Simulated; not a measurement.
**Mg2AlCdC6N6: one candidate of a structure search**

Where does this trial cell of Mg2AlCdC6N6 go when cell and atoms are let free?

Program: an electronic-structure code. Level of theory: DFT PBE, scalar-relativistic, plane waves, PAW. These are calculated values, not measurements.

**1. The structure to begin with**

Symmetry: Fm-3m, No. 225, cubic system. The conventional cell has a = 10.285 Å, b = 10.285 Å, c = 10.285 Å, α = 90.00°, β = 90.00°, γ = 90.00°. Mg (site symmetry -43m) has 12 N at 3.67 Å and 12 C at 3.70 Å in its first shell of neighbours. Al (site symmetry m-3m) is surrounded by 6 C at 1.88 Å. Cd (site symmetry m-3m) is surrounded by 6 N at 2.10 Å. C (site symmetry 4mm) has 1 N at 1.17 Å and 1 Al at 1.88 Å in its first shell of neighbours. Around N (site symmetry 4mm) lie 1 C at 1.17 Å.

Structure file:

```
CELL_PARAMETERS angstrom
0.00000 5.14250 5.14250
5.14250 0.00000 5.14250
5.14250 5.14250 0.00000
ATOMIC_POSITIONS crystal
Mg 0.25000 0.25000 0.25000
Mg 0.75000 0.75000 0.75000
Al 0.00000 0.00000 0.00000
Cd 0.50000 0.50000 0.50000
C 0.81770 0.18230 0.18230
C 0.18230 0.81770 0.18230
C 0.18230 0.18230 0.81770
C 0.18230 0.81770 0.81770
C 0.81770 0.18230 0.81770
C 0.81770 0.81770 0.18230
N 0.70394 0.29606 0.29606
N 0.29606 0.70394 0.29606
N 0.29606 0.29606 0.70394
N 0.29606 0.70394 0.70394
N 0.70394 0.29606 0.70394
N 0.70394 0.70394 0.29606
```

Recipe of the guess: cyanide-bridged rock-salt net of two metals, 2 guest cations a cell (Fm-3m, No. 225). Its size is a rough estimate.

**2. The guess as it stands, on a coarse mesh**

File input.yaml:

```yaml
crystal:
  lattice:
    - [0.0, 5.1425, 5.1425]
    - [5.1425, 0.0, 5.1425]
    - [5.1425, 5.1425, 0.0]
  atoms:
    - { symbol: Mg, position: [0.25, 0.25, 0.25] }
    - { symbol: Mg, position: [0.75, 0.75, 0.75] }
    - { symbol: Al, position: [0.0, 0.0, 0.0] }
    - { symbol: Cd, position: [0.5, 0.5, 0.5] }
    - { symbol: C, position: [0.81769567, 0.18230433, 0.18230433] }
    - { symbol: C, position: [0.18230433, 0.81769567, 0.18230433] }
    - { symbol: C, position: [0.18230433, 0.18230433, 0.81769567] }
    - { symbol: C, position: [0.18230433, 0.81769567, 0.81769567] }
    - { symbol: C, position: [0.81769567, 0.18230433, 0.81769567] }
    - { symbol: C, position: [0.81769567, 0.81769567, 0.18230433] }
    - { symbol: "N", position: [0.70393777, 0.29606223, 0.29606223] }
    - { symbol: "N", position: [0.29606223, 0.70393777, 0.29606223] }
    - { symbol: "N", position: [0.29606223, 0.29606223, 0.70393777] }
    - { symbol: "N", position: [0.29606223, 0.70393777, 0.70393777] }
    - { symbol: "N", position: [0.70393777, 0.29606223, 0.70393777] }
    - { symbol: "N", position: [0.70393777, 0.70393777, 0.29606223] }
basis:
  ecutwfc: 420
kpoints:
  mp_grid: { grid: [4, 4, 4] }
hamiltonian:
  xc: pbe
scf:
  occupations: { method: gaussian, width: 0.1 }
  lower_state_search: "off"
output:
  forces: true
  stress: true
  eigenvalues: true
```

On the command line:

```sh
> dft run input.yaml --threads 1 --pin off --max-ram 2560MiB --backend cpu --events-out ev --progress --plain --runs-dir out
```

What it wrote, shortened:

```text
Warning: RAYON_NUM_THREADS=1 ignored (pool sized by the plan → 1); use --threads N
[...]
Pseudopotentials: kind: paw
Pseudopotential: Mg, paw, valence charge 10, recommended cutoff 420 eV (normal), Mg.paw
Pseudopotential: Al, paw, valence charge 3, recommended cutoff 420 eV (normal), Al.paw
Pseudopotential: Cd, paw, valence charge 20, recommended cutoff 420 eV (normal), Cd.paw
Pseudopotential: C, paw, valence charge 4, recommended cutoff 420 eV (normal), C.paw
Pseudopotential: N, paw, valence charge 5, recommended cutoff 420 eV (normal), N.paw
Functional definition: PBE
[...]
Crystal: 16 atoms, lattice volume = 271.990 Å³
[...]
Entropy (-TS):   -0.048539 eV (-3.034 meV/atom)
Fermi energy:    3.797026 eV
[...]
--- Forces (eV/Å), atoms counted from 1 ---
  atom   1  Mg    -0.00000000    -0.00000000    -0.00000000
  atom   2  Mg    -0.00000000    -0.00000000     0.00000000
  atom   3  Al    -0.00000000     0.00000000     0.00000000
  atom   4  Cd     0.00000000    -0.00000000    -0.00000000
  atom   5  C      3.32438748     0.00000000    -0.00000000
  atom   6  C     -0.00000000     3.32438748    -0.00000000
  atom   7  C     -0.00000000     0.00000000     3.32438748
  atom   8  C     -3.32438748    -0.00000000     0.00000000
[...]
--- Stress (GPa, compression-positive) ---
       15.241286       0.000000       0.000000
        0.000000      15.241286       0.000000
        0.000000       0.000000      15.241286
  P = ⅓ Tr σ = 15.2413 GPa (152.413 kbar)
--- Band table (eV; the first three rows and the last of 8) ---
[...]
```

Wall time 7.2 s (1 thread of Intel Xeon Platinum 8375C at 2.90GHz (Ice Lake), shared host); peak memory 0.63 GiB.

Read-out: pressure 15.2 GPa, largest force 3.32 eV/Å, gap on this mesh none (metal). A cheap, loose relaxation comes first.

**3. Spin check on a coarse mesh**

File input.yaml:

```yaml
crystal:
  lattice:
    - [0.0, 5.1425, 5.1425]
    - [5.1425, 0.0, 5.1425]
    - [5.1425, 5.1425, 0.0]
  atoms:
    - { symbol: Mg, position: [0.25, 0.25, 0.25] }
    - { symbol: Mg, position: [0.75, 0.75, 0.75] }
    - { symbol: Al, position: [0.0, 0.0, 0.0] }
    - { symbol: Cd, position: [0.5, 0.5, 0.5] }
    - { symbol: C, position: [0.81769567, 0.18230433, 0.18230433], spin: 1.0 }
    - { symbol: C, position: [0.18230433, 0.81769567, 0.18230433], spin: 1.0 }
    - { symbol: C, position: [0.18230433, 0.18230433, 0.81769567], spin: 1.0 }
    - { symbol: C, position: [0.18230433, 0.81769567, 0.81769567], spin: 1.0 }
    - { symbol: C, position: [0.81769567, 0.18230433, 0.81769567], spin: 1.0 }
    - { symbol: C, position: [0.81769567, 0.81769567, 0.18230433], spin: 1.0 }
    - { symbol: "N", position: [0.70393777, 0.29606223, 0.29606223], spin: 1.0 }
    - { symbol: "N", position: [0.29606223, 0.70393777, 0.29606223], spin: 1.0 }
    - { symbol: "N", position: [0.29606223, 0.29606223, 0.70393777], spin: 1.0 }
    - { symbol: "N", position: [0.29606223, 0.70393777, 0.70393777], spin: 1.0 }
    - { symbol: "N", position: [0.70393777, 0.29606223, 0.70393777], spin: 1.0 }
    - { symbol: "N", position: [0.70393777, 0.70393777, 0.29606223], spin: 1.0 }
basis:
  ecutwfc: 420
kpoints:
  mp_grid: { grid: [4, 4, 4] }
hamiltonian:
  xc: pbe
scf:
  occupations: { method: gaussian, width: 0.1 }
  lower_state_search: "off"
output:
  forces: true
  stress: true
  eigenvalues: true
  populations: true
magnetization:
  spin_polarized: true
```

On the command line:

```sh
> dft run input.yaml --threads 1 --pin off --max-ram 2560MiB --backend cpu --events-out ev --progress --plain --runs-dir out
```

What it wrote:

```text
[... 59 lines left out ...]
SCF 1 converged in 18 iterations: F = -16438.693048 eV  dr2 = 2.25e-11
SCF converged after 18 iterations
Magnetization: 1.0000 μB (49.0000 up, 48.0000 down)
Absolute magnetization: 1.0045 μB (∫|ρ↑−ρ↓|, with the PAW one-centre terms)
Spin contamination: 0.0011 ħ² per cell (⟨S²⟩ above its minimum at these occupations)
Per-site moments (μB) at R_I (Å): [(0.32780991100429496, 1.512648930109289), (0.3278099110042952, 1.512648930109289), (8.110926508012083e-5, 0.773437514045625), (0.00041719632641329895, 0.865218735335625), (0.0012982364038270485, 0.4826250006187499), (0.001298236403827083, 0.4826250006187499), (0.0012982364038270726, 0.4826250006187499), (0.0012982364038270505, 0.48262500061875), (0.001298236403827065, 0.48262500061875), (0.0012982364038270566, 0.48262500061875), (0.004695630279094979, 0.4826250006187499), (0.004695630279095041, 0.4826250006187499), (0.004695630279094975, 0.4826250006187499), (0.004695630279095003, 0.48262500061875), (0.004695630279094997, 0.48262500061875), (0.00469563027909497, 0.48262500061875)]
Free energy (F): -16438.693048 eV
Harris-Foulkes:  -16438.693048 eV  (|F-HF|=5.09e-11)
Internal energy: -16438.675565 eV  (E = F + TS)
E sigma→0 (E₀):  -16438.684306 eV
Entropy (-TS):   -0.017483 eV (-1.093 meV/atom)
Fermi energy:    3.967325 eV
--- Per-component energies (eV) ---
  E_band       = -1601.243123
  E_kinetic    = 1989.897223
  E_local      = -11945.962372  (includes V_loc(G=0)·N_el)
  E_nonlocal   = 704.419140
  E_hartree    = 4769.606612
  E_xc         = -910.341931
  E_vxc        = -1121.778360  (∫ρ·V_xc dr)
  E_paw        = -6502.728218  (= ΣΔE_a)
  E_vpaw       = -767.032614  (= ΣTr[D̂ρ^β])
  E_aug_tail   = 0.000624  (compensation charges beyond the density's cutoff)
  E_ewald      = -4543.566644
  E_smearing   = -0.017483  (= −TS)
  E_closure    = -0.000000  (closes the sum)
  Σ components = -16438.693048   (vs F -16438.693048, Δ=0.00e0)
--- Forces (eV/Å), atoms counted from 1 ---
  atom   1  Mg     0.00000000     0.00000000     0.00000000
  atom   2  Mg     0.00000000    -0.00000000     0.00000000
  atom   3  Al    -0.00000000     0.00000000    -0.00000000
  atom   4  Cd     0.00000000    -0.00000000    -0.00000000
  atom   5  C      3.33271911    -0.00000000    -0.00000000
  atom   6  C     -0.00000000     3.33271911     0.00000000
  atom   7  C     -0.00000000     0.00000000     3.33271911
  atom   8  C     -3.33271911    -0.00000000    -0.00000000
  atom   9  C      0.00000000    -3.33271911    -0.00000000
  atom  10  C     -0.00000000    -0.00000000    -3.33271911
  atom  11  N     -2.86126109    -0.00000000     0.00000000
  atom  12  N      0.00000000    -2.86126109    -0.00000000
  atom  13  N      0.00000000    -0.00000000    -2.86126109
  atom  14  N      2.86126109     0.00000000     0.00000000
  atom  15  N     -0.00000000     2.86126109     0.00000000
  atom  16  N      0.00000000     0.00000000     2.86126109
  max |Σ_I F_I| component: 1.33e-15 eV/Å
--- Stress (GPa, compression-positive) ---
       15.268687      -0.000000       0.000000
       -0.000000      15.268687      -0.000000
        0.000000      -0.000000      15.268687
  P = ⅓ Tr σ = 15.2687 GPa (152.687 kbar)
--- Band table (eV; the first three rows and the last of 16) ---
  k-point 0 ↑: bands = ["-97.3288", "-72.6860", "-72.6860", "-58.4660", "-58.4660", "-58.4660", "-39.4524", "-39.4524", "-39.4524", "-39.4524", "-39.4524", "-39.4524", "-15.0150", "-14.7191", "-14.7191", "-14.7191", "-14.6487", "-14.6487", "-7.5075", "-5.8251", "-5.8251", "-4.7191", "-4.6207", "-4.6207", "-4.6207", "-3.9748", "-3.9748", "-3.9748", "-2.0211", "-2.0211", "-2.0211", "-1.5667", "-1.5667", "-1.5667", "-0.7899", "-0.7899", "-0.7176", "-0.7176", "-0.7176", "-0.6362", "-0.6362", "-0.6362", "-0.1124", "-0.1124", "-0.1124", "1.8368", "1.8368", "2.5191", "3.2758", "5.2670", "5.2670", "5.2670", "7.1847", "7.1847", "7.1847", "7.5499", "7.5499", "7.5499", "7.9640", "7.9640", "7.9640", "8.4710", "8.4710", "8.4710", "9.4454", "9.4454", "9.8140", "9.8140", "9.8140", "11.2425", "11.7722"]
  k-point 1 ↑: bands = ["-97.3288", "-72.6860", "-72.6860", "-58.4661", "-58.4660", "-58.4660", "-39.4524", "-39.4524", "-39.4524", "-39.4524", "-39.4524", "-39.4524", "-14.9750", "-14.7644", "-14.7116", "-14.7116", "-14.6570", "-14.6570", "-7.3920", "-5.9014", "-5.9014", "-5.4286", "-4.3192", "-4.3192", "-4.0144", "-3.9510", "-3.9510", "-3.7933", "-2.6511", "-2.6511", "-2.3692", "-1.5705", "-1.5705", "-1.5340", "-0.7508", "-0.7508", "-0.6388", "-0.6148", "-0.6148", "-0.5791", "-0.3511", "-0.3511", "-0.2104", "-0.0311", "-0.0311", "1.6855", "1.6855", "2.8279", "3.4157", "5.2606", "5.3929", "5.3929", "6.8388", "7.2257", "7.2257", "7.5476", "7.5883", "7.5883", "7.8257", "7.9180", "7.9180", "7.9885", "7.9885", "8.1574", "9.4480", "9.4480", "9.6160", "10.3593", "10.3593", "11.3861", "11.8501"]
  k-point 2 ↑: bands = ["-97.3288", "-72.6860", "-72.6860", "-58.4661", "-58.4661", "-58.4661", "-39.4524", "-39.4524", "-39.4524", "-39.4524", "-39.4524", "-39.4524", "-14.8906", "-14.8540", "-14.7004", "-14.7004", "-14.6687", "-14.6687", "-7.2467", "-5.9630", "-5.9630", "-5.7967", "-3.9890", "-3.9584", "-3.9584", "-3.6784", "-3.6784", "-3.4459", "-3.4459", "-3.0528", "-3.0138", "-1.5876", "-1.5876", "-1.5497", "-0.7897", "-0.7897", "-0.5756", "-0.5756", "-0.5205", "-0.4609", "-0.4071", "-0.2741", "-0.2741", "0.3260", "0.3260", "1.4642", "1.4642", "3.3569", "3.3806", "5.2146", "5.5379", "5.5379", "6.7566", "7.0534", "7.2777", "7.2777", "7.4983", "7.5384", "7.5384", "7.5658", "7.5658", "8.2347", "8.2347", "8.4254", "8.9613", "8.9613", "9.3439", "11.5760", "11.7520", "11.7520", "11.8539"]
  k-point 7 ↓: bands = ["-97.3284", "-72.6196", "-72.6196", "-58.4656", "-58.4656", "-58.4656", "-39.3829", "-39.3829", "-39.3829", "-39.3829", "-39.3829", "-39.3829", "-14.8465", "-14.8260", "-14.7099", "-14.7099", "-14.6650", "-14.6466", "-7.3417", "-5.9380", "-5.5850", "-5.5196", "-4.4758", "-4.4758", "-3.9357", "-3.9357", "-3.9163", "-3.4254", "-3.3642", "-2.5950", "-2.5950", "-1.4945", "-1.4945", "-1.2936", "-0.9116", "-0.7154", "-0.7154", "-0.5512", "-0.4667", "-0.4113", "-0.4113", "-0.2105", "-0.0825", "-0.0825", "-0.0573", "1.5230", "1.6159", "4.0957", "4.0957", "5.5312", "5.5312", "5.9814", "6.6748", "6.8099", "7.3583", "7.3583", "7.5711", "7.6829", "7.6829", "7.7638", "8.1879", "8.2024", "8.2024", "8.6049", "8.9770", "9.3159", "9.3159", "11.3228", "11.3228", "11.5465", "11.9916"]
--- Löwdin populations: 16 sites ---
  site symbol       q [e]    m [muB]
     0     Mg      9.4755     0.4757
     1     Mg      9.4755     0.4757
     2     Al      2.4076     0.0044
     3     Cd     18.4387     0.0001
     4      C      4.0953    -0.0004
     5      C      4.0953    -0.0004
     6      C      4.0953    -0.0004
     7      C      4.0953    -0.0004
     8      C      4.0953    -0.0004
     9      C      4.0953    -0.0004
    10      N      5.3280     0.0072
    11      N      5.3280     0.0072
    12      N      5.3280     0.0072
    13      N      5.3280     0.0072
    14      N      5.3280     0.0072
    15      N      5.3280     0.0072
  spilling = 0.006838 (of n_electrons = 97.000000)
```

Run time: 27 s. Hardware: 1 thread of Intel Xeon Platinum 8375C at 2.90GHz (Ice Lake), shared host; peak memory 0.78 GiB.

Site by site:

```csv
atom,moment in the atom's sphere (μB),Löwdin electrons
Mg1,0.33,9.48
Mg2,0.33,9.48
Al3,0.00,2.41
Cd4,0.00,18.44
C5,0.00,4.10
C6,0.00,4.10
C7,0.00,4.10
C8,0.00,4.10
C9,0.00,4.10
C10,0.00,4.10
N11,0.00,5.33
N12,0.00,5.33
N13,0.00,5.33
N14,0.00,5.33
N15,0.00,5.33
N16,0.00,5.33
```

The Löwdin counts miss 0.66 of the 97 electrons, which the atomic orbitals do not span, so they are no charges.

The workflow keeps spin only above 0.25 μB on a site, so spin is kept from here on.

(Part 1 of 3 ends here.)
